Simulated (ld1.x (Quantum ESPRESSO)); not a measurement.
**Pseudopotential generation for Nb: TM, LDA (PW92)**

Task: generate the file, and judge it by its errors in other configurations, its logarithmic derivatives, its ghosts and its cutoff.

The numbers are computed with ld1.x (Quantum ESPRESSO) 7.5 (LDA (PW92), scalar-relativistic, spin-unpolarised reference atom).

### 1 The atom and the settings

Typed settings, in words:

```json
{"element": "niobium (Nb, Z = 41)", "type": "norm-conserving Troullier–Martins (Kleinman–Bylander form)", "frozen core": "[Kr]", "valence charge": "5", "reference configuration": "4d4 5s0 5p0 (charge +1)", "partial waves": "5s (bound, empty): rc 2.55 bohr; 5p (bound, empty): rc 3.55 bohr; 4d (bound): rc 2.00 bohr", "local potential": "the d channel", "core correction": "not asked for"}
```

The nodes and maxima of the atom's own shells, from an earlier all-electron run, set the scale for the radii.

All-electron outer shells of the reference configuration (LDA (PW92), scalar-relativistic, ld1.x):

| shell | level (eV) | outermost node (bohr) | outermost maximum (bohr) |
| --- | --- | --- | --- |
| 4s | -64.96 | 0.53 | 1.02 |
| 4p | -41.14 | 0.54 | 1.12 |
| 5s | -9.73 | 1.40 | 2.89 |
| 4d | -9.55 | 0.55 | 1.49 |
| 5p | -5.91 | 1.61 | 3.62 |

### 2 Generating the potential

Nb.in

```
 &input
   title='Nb', zed=41., rel=1, dft='PW', iswitch=3,
   config='[Kr] 4d4 5s0 5p0',
   nld=3, rlderiv=3.85, eminld=-3.0, emaxld=5.0, deld=0.02
 /
 &inputp
   pseudotype=2, tm=.true., lloc=2,
   nlcc=.false.,
   file_pseudopw='Nb.UPF', file_wfcaegen='ae.wfc', file_wfcncgen='nc.wfc', file_beta='beta', file_chi='chi'
 /
3
5S  1  0   0.00   0.00  2.55  2.55  0.0
5P  2  1   0.00   0.00  3.55  3.55  0.0
4D  3  2   4.00   0.00  2.00  2.00  0.0
 &test
   configts(1)='4d4 5s0 5p0'
 /
```

On the command line:

```
$ ld1.x < Nb.in > Nb.out
```

What the program wrote to Nb.out (without the banner and most projector matrices):

```text
     Program LD1 v.7.5
     --------------------------- All-electron run ----------------------------

     Nb
     scalar relativistic calculation

     atomic number is 41.00
     dft =PW   lsd =0 sic =0 latt =0  beta=0.20 tr2=1.0E-14
     Exchange-correlation= PW
                           (   1   4   0   0   0   0   0)
     mesh =1227 r(mesh) = 100.62774 a.u. xmin = -7.00 dx = 0.01250
     1 Ry =  13.60569312 eV, c = 137.03599908

     n l     nl                  e(Ry)          e(Ha)          e(eV)
     1 0     1S 1( 2.00)     -1380.9185      -690.4592    -18788.3529
     2 0     2S 1( 2.00)      -193.6076       -96.8038     -2634.1651
     2 1     2P 1( 6.00)      -173.0608       -86.5304     -2354.6125
     3 0     3S 1( 2.00)       -32.6544       -16.3272      -444.2862
     3 1     3P 1( 6.00)       -25.9386       -12.9693      -352.9125
     4 0     4S 1( 2.00)        -4.7746        -2.3873       -64.9622
     4 1     4P 1( 6.00)        -3.0236        -1.5118       -41.1377
     3 2     3D 1(10.00)       -14.9220        -7.4610      -203.0236
     4 2     4D 1( 4.00)        -0.7017        -0.3508        -9.5470
     5 0     5S 1( 0.00)        -0.7148        -0.3574        -9.7257
     5 1     5P 1( 0.00)        -0.4345        -0.2172        -5.9110

     final scf error:  8.3E-15 reached in  31 iterations

     Etot =   -7630.583798 Ry,   -3815.291899 Ha, -103819.381499 eV

     Ekin =    7854.360872 Ry,    3927.180436 Ha,  106864.023701 eV
     Encl =  -18373.118457 Ry,   -9186.559228 Ha, -249979.011434 eV
     Eh   =    3116.997790 Ry,    1558.498895 Ha,   42408.915391 eV
     Exc  =    -228.824003 Ry,    -114.412001 Ha,   -3113.309157 eV

     normalization and overlap integrals

     s(1S/1S) =  1.000000  <r> =   0.0361  <r2> =    0.0018  r(max) =   0.0235
     s(2S/2S) =  1.000000  <r> =   0.1582  <r2> =    0.0295  r(max) =   0.1335
     s(2P/2P) =  1.000000  <r> =   0.1378  <r2> =    0.0232  r(max) =   0.1066
     s(3S/3S) =  1.000000  <r> =   0.4441  <r2> =    0.2261  r(max) =   0.3961
     s(3P/3P) =  1.000000  <r> =   0.4465  <r2> =    0.2322  r(max) =   0.3912
     s(4S/4S) =  1.000000  <r> =   1.1584  <r2> =    1.5242  r(max) =   1.0242
     s(4P/4P) =  1.000000  <r> =   1.3032  <r2> =    1.9534  r(max) =   1.1179
     s(3D/3D) =  1.000000  <r> =   0.4333  <r2> =    0.2265  r(max) =   0.3325
     s(4D/4D) =  1.000000  <r> =   2.0624  <r2> =    5.2163  r(max) =   1.4902
     s(5S/5S) =  1.000000  <r> =   3.3446  <r2> =   12.6487  r(max) =   2.8905
     s(5P/5P) =  1.000000  <r> =   4.2239  <r2> =   20.2652  r(max) =   3.6198

     ------------------------ End of All-electron run ------------------------

     --------------------- Generating NC pseudopotential ---------------------

      Generating local pot.: lloc=2, matching radius rcloc =   2.0000

      Wfc   5S  rcut= 2.551  Using Troullier-Martins method

      Wfc   5P  rcut= 3.530  Using Troullier-Martins method

     ------------------- End of pseudopotential generation -------------------

     [... the all-electron block is printed once more ...]


     Computing logarithmic derivative in   3.82936
     Computing logarithmic derivative in   3.82936
     Computing the partial wave expansion
     R is outside the sphere for l=    0 j= 0.00
     R is outside the sphere for l=    1 j= 0.00
       no projector for channel:   2

     ---------------------- Testing the pseudopotential ----------------------

     Nb
     scalar relativistic calculation

     atomic number is 41.00   valence charge is  5.00
     dft =PW   lsd =0 sic =0 latt =0  beta=0.20 tr2=1.0E-14
     mesh =1227 r(mesh) = 100.62774 xmin = -7.00 dx = 0.01250

     n l     nl             e AE (Ry)        e PS (Ry)    De AE-PS (Ry)
     3 2     4D   1( 4.00)       -0.70169       -0.70169       -0.00000
     1 0     5S   1( 0.00)       -0.71483       -0.71483        0.00000
     2 1     5P   1( 0.00)       -0.43445       -0.43445        0.00000

     eps = 5.4E-17  iter =  9

     Etot =   -7630.583798 Ry,   -3815.291899 Ha, -103819.381499 eV
     Etotps =    -9.177985 Ry,      -4.588992 Ha,    -124.872842 eV

     Ekin =      12.690922 Ry,       6.345461 Ha,     172.668789 eV
     Encl =     -26.653711 Ry,     -13.326856 Ha,    -362.642216 eV
     Ehrt =       7.066428 Ry,       3.533214 Ha,      96.143644 eV
     Ecxc =      -2.281623 Ry,      -1.140811 Ha,     -31.043059 eV

     ---------------------- End of pseudopotential test ----------------------
```

It took 1.8 s on 1 thread of Neoverse-V1, shared host. (Generation and the later configuration tests together.)

Partial waves on a coarse radial grid (AE all-electron, PS pseudo):

| r (bohr) | 5p AE | 5p PS | 5s AE | 5s PS |
| --- | --- | --- | --- | --- |
| 0.178 | 0.0223 | 0.0020 | -0.0137 | 0.0205 |
| 0.355 | 0.1399 | 0.0080 | 0.1813 | 0.0417 |
| 0.533 | -0.0020 | 0.0183 | -0.0229 | 0.0644 |
| 0.710 | -0.1586 | 0.0327 | -0.2314 | 0.0894 |
| 0.888 | -0.2378 | 0.0517 | -0.3017 | 0.1178 |
| 1.065 | -0.2381 | 0.0752 | -0.2505 | 0.1506 |
| 1.243 | -0.1842 | 0.1038 | -0.1295 | 0.1897 |
| 1.420 | -0.1011 | 0.1372 | 0.0168 | 0.2360 |
| 1.598 | -0.0054 | 0.1756 | 0.1627 | 0.2913 |
| 1.775 | 0.0907 | 0.2181 | 0.2922 | 0.3543 |
| 1.953 | 0.1815 | 0.2642 | 0.4003 | 0.4229 |
| 2.130 | 0.2628 | 0.3120 | 0.4847 | 0.4898 |
| 2.308 | 0.3338 | 0.3599 | 0.5472 | 0.5476 |
| 2.485 | 0.3932 | 0.4054 | 0.5892 | 0.5892 |
| 2.662 | 0.4417 | 0.4464 | 0.6141 | 0.6141 |
| 2.840 | 0.4800 | 0.4815 | 0.6246 | 0.6246 |
| 3.018 | 0.5088 | 0.5090 | 0.6231 | 0.6231 |
| 3.195 | 0.5287 | 0.5287 | 0.6123 | 0.6123 |
| 3.373 | 0.5410 | 0.5410 | 0.5940 | 0.5940 |
| 3.550 | 0.5465 | 0.5465 | 0.5704 | 0.5704 |
| 3.728 | 0.5461 | 0.5461 | 0.5427 | 0.5427 |
| 3.905 | 0.5409 | 0.5409 | 0.5125 | 0.5125 |
| 4.083 | 0.5313 | 0.5313 | 0.4806 | 0.4806 |
| 4.260 | 0.5185 | 0.5185 | 0.4483 | 0.4483 |
| 4.438 | 0.5028 | 0.5028 | 0.4157 | 0.4157 |
| 4.615 | 0.4851 | 0.4851 | 0.3839 | 0.3839 |

(Part 1 of 2 ends here.)
